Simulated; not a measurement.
# CH₆GaNSi: geometry optimisation

The task: find the minimum of CH₆GaNSi nearest to the start.

Method: RKS r2SCAN-D4/def2-SVP; program: unnamed code.

### Step 1. The starting structure


Atoms are counted from 1 here; the program's logs count them from 0.

Bond lengths: C1–N2 1.491 Å, C1–Ga4 2.103 Å, C1–H5 1.111 Å, C1–H6 1.109 Å, N2–Si3 1.764 Å, N2–H7 1.025 Å, Si3–H8 1.502 Å, Si3–H9 1.512 Å, Si3–H10 1.504 Å. Angles: N2–C1–Ga4 81.9°, N2–C1–H5 110.9°, N2–C1–H6 112.2°, Ga4–C1–H5 116.9°, Ga4–C1–H6 123.4°, H5–C1–H6 108.4°, C1–N2–Si3 123.4°, C1–N2–H7 114.2°, Si3–N2–H7 116.1°, N2–Si3–H8 107.3°, N2–Si3–H9 113.4°, N2–Si3–H10 107.8°, H8–Si3–H9 109.7°, H8–Si3–H10 111.0°, H9–Si3–H10 107.6°.

As a file:

```xyz
10
charge 0, multiplicity 1
C    -0.6757    1.3120    0.0183
N     0.4892    0.3820    0.0335
Si    0.3307   -1.3730    0.1196
Ga   -0.0109    1.6382   -1.9499
H    -1.6287    0.7553    0.1416
H    -0.6115    2.0771    0.8191
H     1.3378    0.7786    0.4490
H     1.7039   -1.9555   -0.0565
H    -0.2673   -1.8584    1.4202
H    -0.5843   -1.8075   -0.9920
```

### Step 2. Relaxation

input.yaml reads:

```yaml
crystal:
  periodic: [false, false, false]
  atoms:
    - { symbol: C, position_ang: [-0.675733, 1.312049, 0.018281] }
    - { symbol: "N", position_ang: [0.489179, 0.382041, 0.033469] }
    - { symbol: Si, position_ang: [0.330653, -1.372993, 0.119556] }
    - { symbol: Ga, position_ang: [-0.010894, 1.63822, -1.949904] }
    - { symbol: H, position_ang: [-1.628742, 0.75531, 0.141602] }
    - { symbol: H, position_ang: [-0.611544, 2.077134, 0.819097] }
    - { symbol: H, position_ang: [1.337753, 0.778562, 0.449] }
    - { symbol: H, position_ang: [1.703939, -1.955521, -0.056455] }
    - { symbol: H, position_ang: [-0.267255, -1.858438, 1.420247] }
    - { symbol: H, position_ang: [-0.584256, -1.807463, -0.991993] }
basis:
  gaussian: { orbitals: def2-SVP }
hamiltonian:
  xc: r2scan
  dispersion: d4
output:
  forces: true
relax:
  f_tol: 0.003
  max_steps: 120
```

Run with:

```sh
$ dft run input.yaml --threads 1 --pin off --max-ram 2560MiB --backend cpu --events-out ev --progress --plain --runs-dir out
```

The program printed:

```text
Warning: RAYON_NUM_THREADS=1 ignored (pool sized by the plan → 1); use --threads N
The last accepted step is kept in <dir> (removed where the run ends without a failure and the disk answers)
Engine: dft, aarch64-unknown-linux-gnu
Functional definition: r2SCAN
  parameter k0 = 0.174
  parameter k1 = 0.065
  parameter a1 = 4.9479
  exchange = r2scan_x(k0 = k0, k1 = k1, a1 = a1)
  correlation = r2scan_c
1229 factors; their error is unknown
mean field evaluation 1: about -62857.5411 eV, gradient 6.1e1 eV
mean field evaluation 2: about -62815.4460 eV, gradient 1.3e2 eV
mean field evaluation 4: about -62865.9553 eV, gradient 1.2e1 eV
mean field evaluation 8: about -62866.2652 eV, gradient 3.4e-1 eV
mean field evaluation 16: about -62866.1860 eV, gradient 3.3e-4 eV
mean field -62866.18596757 eV, -2310.2897220767 hartree, gradient 1.9e-5 eV, S^2 0.000000; 0 other end points of the search recorded, 0 dependent functions left out
the calculation of the forces begins
reference -62866.18597915 eV, -2310.2897225023 hartree; 32, 32 occupied and 76, 76 virtual orbitals, 1229 factors
relax step   1: F+E_penalty+E_count = -62866.24372564 eV  Δ(F+E_penalty+E_count) = +0.000e0 eV  max|allowed force component| = 3.835e-1 eV/Å  Δτ_max = 0.0000 Å  (30 SCF iters, accepted)
these checks for a lower state are left out or cut short: starts, cluster_reference, orbital_swaps, neighbouring_geometries, increment
1229 factors; their error is unknown
mean field -62866.20308851 eV, -2310.2903512599 hartree, gradient 1.9e-5 eV, S^2 0.000000; 0 other end points of the search recorded, 0 dependent functions left out
the calculation of the forces begins
reference -62866.20310003 eV, -2310.2903516833 hartree; 32, 32 occupied and 76, 76 virtual orbitals, 1229 factors
relax step   2: F+E_penalty+E_count = -62866.26019035 eV  Δ(F+E_penalty+E_count) = -1.646e-2 eV  max|allowed force component| = 1.541e-1 eV/Å  Δτ_max = 0.0284 Å  (31 SCF iters, accepted)
these checks for a lower state are left out or cut short: starts, cluster_reference, orbital_swaps, neighbouring_geometries, increment
1229 factors; their error is unknown
mean field evaluation 32: about -62866.2065 eV, gradient 1.8e-5 eV
mean field -62866.20648862 eV, -2310.2904762115 hartree, gradient 1.8e-5 eV, S^2 0.000000; 0 other end points of the search recorded, 0 dependent functions left out
the calculation of the forces begins
reference -62866.20650010 eV, -2310.2904766335 hartree; 32, 32 occupied and 76, 76 virtual orbitals, 1229 factors
relax step   3: F+E_penalty+E_count = -62866.26309184 eV  Δ(F+E_penalty+E_count) = -2.901e-3 eV  max|allowed force component| = 5.272e-2 eV/Å  Δτ_max = 0.0292 Å  (31 SCF iters, accepted)
these checks for a lower state are left out or cut short: starts, cluster_reference, orbital_swaps, neighbouring_geometries, increment
1229 factors; their error is unknown
mean field -62866.20670925 eV, -2310.2904843196 hartree, gradient 1.8e-5 eV, S^2 0.000000; 0 other end points of the search recorded, 0 dependent functions left out
the calculation of the forces begins
reference -62866.20672073 eV, -2310.2904847414 hartree; 32, 32 occupied and 76, 76 virtual orbitals, 1229 factors
relax step   4: F+E_penalty+E_count = -62866.26327498 eV  Δ(F+E_penalty+E_count) = -1.831e-4 eV  max|allowed force component| = 3.649e-2 eV/Å  Δτ_max = 0.0049 Å  (31 SCF iters, accepted)
these checks for a lower state are left out or cut short: starts, cluster_reference, orbital_swaps, neighbouring_geometries, increment
1229 factors; their error is unknown
mean field -62866.20684104 eV, -2310.2904891627 hartree, gradient 1.8e-5 eV, S^2 0.000000; 0 other end points of the search recorded, 0 dependent functions left out
the calculation of the forces begins
reference -62866.20685252 eV, -2310.2904895845 hartree; 32, 32 occupied and 76, 76 virtual orbitals, 1229 factors
relax step   5: F+E_penalty+E_count = -62866.26338020 eV  Δ(F+E_penalty+E_count) = -1.052e-4 eV  max|allowed force component| = 1.767e-2 eV/Å  Δτ_max = 0.0057 Å  (32 SCF iters, accepted)
these checks for a lower state are left out or cut short: starts, cluster_reference, orbital_swaps, neighbouring_geometries, increment
1229 factors; their error is unknown
mean field -62866.20689084 eV, -2310.2904909928 hartree, gradient 1.8e-5 eV, S^2 0.000000; 0 other end points of the search recorded, 0 dependent functions left out
the calculation of the forces begins
reference -62866.20690231 eV, -2310.2904914145 hartree; 32, 32 occupied and 76, 76 virtual orbitals, 1229 factors
relax step   6: F+E_penalty+E_count = -62866.26342075 eV  Δ(F+E_penalty+E_count) = -4.056e-5 eV  max|allowed force component| = 7.815e-3 eV/Å  Δτ_max = 0.0095 Å  (32 SCF iters, accepted)
these checks for a lower state are left out or cut short: starts, cluster_reference, orbital_swaps, neighbouring_geometries, increment
1229 factors; their error is unknown
mean field -62866.20691219 eV, -2310.2904917775 hartree, gradient 1.7e-5 eV, S^2 0.000000; 0 other end points of the search recorded, 0 dependent functions left out
the calculation of the forces begins
reference -62866.20692367 eV, -2310.2904921992 hartree; 32, 32 occupied and 76, 76 virtual orbitals, 1229 factors
relax step   7: F+E_penalty+E_count = -62866.26344103 eV  Δ(F+E_penalty+E_count) = -2.028e-5 eV  max|allowed force component| = 4.141e-3 eV/Å  Δτ_max = 0.0032 Å  (24 SCF iters, accepted)
these checks for a lower state are left out or cut short: starts, cluster_reference, orbital_swaps, neighbouring_geometries, increment
1229 factors; their error is unknown
mean field evaluation 64: about -62866.2069 eV, gradient 7.7e-5 eV
mean field -62866.20692072 eV, -2310.2904920908 hartree, gradient 1.8e-5 eV, S^2 0.000000; 0 other end points of the search recorded, 0 dependent functions left out
the calculation of the forces begins
reference -62866.20693219 eV, -2310.2904925125 hartree; 32, 32 occupied and 76, 76 virtual orbitals, 1229 factors
relax step   8: F+E_penalty+E_count = -62866.26345515 eV  Δ(F+E_penalty+E_count) = -1.412e-5 eV  max|allowed force component| = 5.425e-3 eV/Å  Δτ_max = 0.0053 Å  (32 SCF iters, accepted)
these checks for a lower state are left out or cut short: starts, cluster_reference, orbital_swaps, neighbouring_geometries, increment
1229 factors; their error is unknown
mean field -62866.20693147 eV, -2310.2904924859 hartree, gradient 1.8e-5 eV, S^2 0.000000; 0 other end points of the search recorded, 0 dependent functions left out
the calculation of the forces begins
reference -62866.20694294 eV, -2310.2904929076 hartree; 32, 32 occupied and 76, 76 virtual orbitals, 1229 factors
relax step   9: F+E_penalty+E_count = -62866.26346884 eV  Δ(F+E_penalty+E_count) = -1.369e-5 eV  max|allowed force component| = 4.251e-3 eV/Å  Δτ_max = 0.0053 Å  (32 SCF iters, accepted)
these checks for a lower state are left out or cut short: starts, cluster_reference, orbital_swaps, neighbouring_geometries, increment
1229 factors; their error is unknown
mean field -62866.20693224 eV, -2310.2904925141 hartree, gradient 1.8e-5 eV, S^2 0.000000; 0 other end points of the search recorded, 0 dependent functions left out
the calculation of the forces begins
reference -62866.20694371 eV, -2310.2904929359 hartree; 32, 32 occupied and 76, 76 virtual orbitals, 1229 factors
relax step  10: F+E_penalty+E_count = -62866.26347891 eV  Δ(F+E_penalty+E_count) = -1.007e-5 eV  max|allowed force component| = 4.685e-3 eV/Å  Δτ_max = 0.0078 Å  (32 SCF iters, accepted)
these checks for a lower state are left out or cut short: starts, cluster_reference, orbital_swaps, neighbouring_geometries, increment
1229 factors; their error is unknown
mean field -62866.20692984 eV, -2310.2904924259 hartree, gradient 1.8e-5 eV, S^2 0.000000; 0 other end points of the search recorded, 0 dependent functions left out
the calculation of the forces begins
reference -62866.20694131 eV, -2310.2904928476 hartree; 32, 32 occupied and 76, 76 virtual orbitals, 1229 factors
relax step  11: F+E_penalty+E_count = -62866.26348449 eV  Δ(F+E_penalty+E_count) = -5.580e-6 eV  max|allowed force component| = 3.561e-3 eV/Å  Δτ_max = 0.0067 Å  (32 SCF iters, accepted)
these checks for a lower state are left out or cut short: starts, cluster_reference, orbital_swaps, neighbouring_geometries, increment
1229 factors; their error is unknown
mean field -62866.20693057 eV, -2310.2904924529 hartree, gradient 1.0e-5 eV, S^2 0.000000; 0 other end points of the search recorded, 0 dependent functions left out
the calculation of the forces begins
reference -62866.20694204 eV, -2310.2904928746 hartree; 32, 32 occupied and 76, 76 virtual orbitals, 1229 factors
relax step  12: F+E_penalty+E_count = -62866.26348767 eV  Δ(F+E_penalty+E_count) = -3.175e-6 eV  max|allowed force component| = 2.312e-3 eV/Å  Δτ_max = 0.0024 Å  (23 SCF iters, accepted)
1229 factors; their error is unknown
mean field evaluation 96: about -62866.2069 eV, gradient 1.0e-5 eV
mean field -62866.20693057 eV, -2310.2904924529 hartree, gradient 1.0e-5 eV, S^2 0.000000; 1 other end points of the search recorded, 0 dependent functions left out
the calculation of the forces begins
reference -62866.20694204 eV, -2310.2904928746 hartree; 32, 32 occupied and 76, 76 virtual orbitals, 1229 factors
Total energy: -62866.26349914 eV, -2310.2925713096 hartree
Atom 0 at    -0.686564     1.304643     0.016038 Å, force    -0.001452    -0.000261     0.001643 eV/Å
Atom 1 at     0.491549     0.387684     0.029523 Å, force    -0.001193     0.002257    -0.001773 eV/Å
Atom 2 at     0.331399    -1.357875     0.107815 Å, force     0.000068    -0.002312     0.000705 eV/Å
Atom 3 at     0.014427     1.569821    -1.915056 Å, force     0.000152     0.000149     0.000754 eV/Å
Atom 4 at    -1.622180     0.740715     0.166477 Å, force     0.001204    -0.000073    -0.000192 eV/Å
Atom 5 at    -0.610973     2.074981     0.799069 Å, force     0.000531    -0.000570    -0.001469 eV/Å
Atom 6 at     1.321157     0.785106     0.466552 Å, force     0.000588    -0.000619     0.000539 eV/Å
Atom 7 at     1.688575    -1.945615    -0.076565 Å, force    -0.000375     0.000245    -0.000213 eV/Å
Atom 8 at    -0.257275    -1.835423     1.400839 Å, force    -0.000149     0.000730    -0.000143 eV/Å
Atom 9 at    -0.587015    -1.775137    -0.991791 Å, force     0.000627     0.000452     0.000149 eV/Å
Dipole moment:     0.071835    -0.041247     0.412438 e Å
```

Run time: 2.9 min. Hardware: 1 thread of Arm Neoverse N1, shared host; peak memory 0.18 GiB.

The steps of the relaxation:

```
step  energy from step 1 (eV)  largest force component (eV/Å)
   1                   0.0000                          0.3835
   2                  -0.0165                          0.1541
   3                  -0.0194                          0.0527
   4                  -0.0195                          0.0365
   5                  -0.0197                          0.0177
   6                  -0.0197                          0.0078
   7                  -0.0197                          0.0041
   8                  -0.0197                          0.0054
   9                  -0.0197                          0.0043
  10                  -0.0198                          0.0047
  11                  -0.0198                          0.0036
  12                  -0.0198                          0.0023
```

Bonds that changed most:

```
   bond  before (Å)  after (Å)  change (Å)
 N2–Ga4       2.400      2.325      -0.075
 C1–Ga4       2.103      2.071      -0.031
 Si3–H9       1.512      1.499      -0.013
 Si3–H8       1.502      1.490      -0.012
Si3–H10       1.504      1.492      -0.012
 N2–Si3       1.764      1.755      -0.010
  C1–H6       1.109      1.101      -0.008
  C1–H5       1.111      1.103      -0.008
```

### Step 3. Summary of results

| quantity | value |
| --- | --- |
| energy gained | 0.0198 eV |
| root mean square move | 0.034 Å |
| dipole moment | 2.02 D |

Bond lengths: C1–N2 1.493 Å, C1–Ga4 2.071 Å, C1–H5 1.103 Å, C1–H6 1.101 Å, N2–Si3 1.755 Å, N2–Ga4 2.325 Å, N2–H7 1.018 Å, Si3–H8 1.490 Å, Si3–H9 1.499 Å, Si3–H10 1.492 Å. Angles: N2–C1–Ga4 79.6°, N2–C1–H5 110.7°, N2–C1–H6 111.7°, Ga4–C1–H5 118.7°, Ga4–C1–H6 123.4°, H5–C1–H6 108.6°, C1–N2–Si3 122.6°, C1–N2–Ga4 61.2°, C1–N2–H7 114.0°, Si3–N2–Ga4 121.6°, Si3–N2–H7 116.3°, Ga4–N2–H7 109.1°, N2–Si3–H8 107.7°, N2–Si3–H9 113.0°, N2–Si3–H10 107.5°, H8–Si3–H9 109.8°, H8–Si3–H10 111.0°, H9–Si3–H10 107.8° and more. No frequencies were computed here.
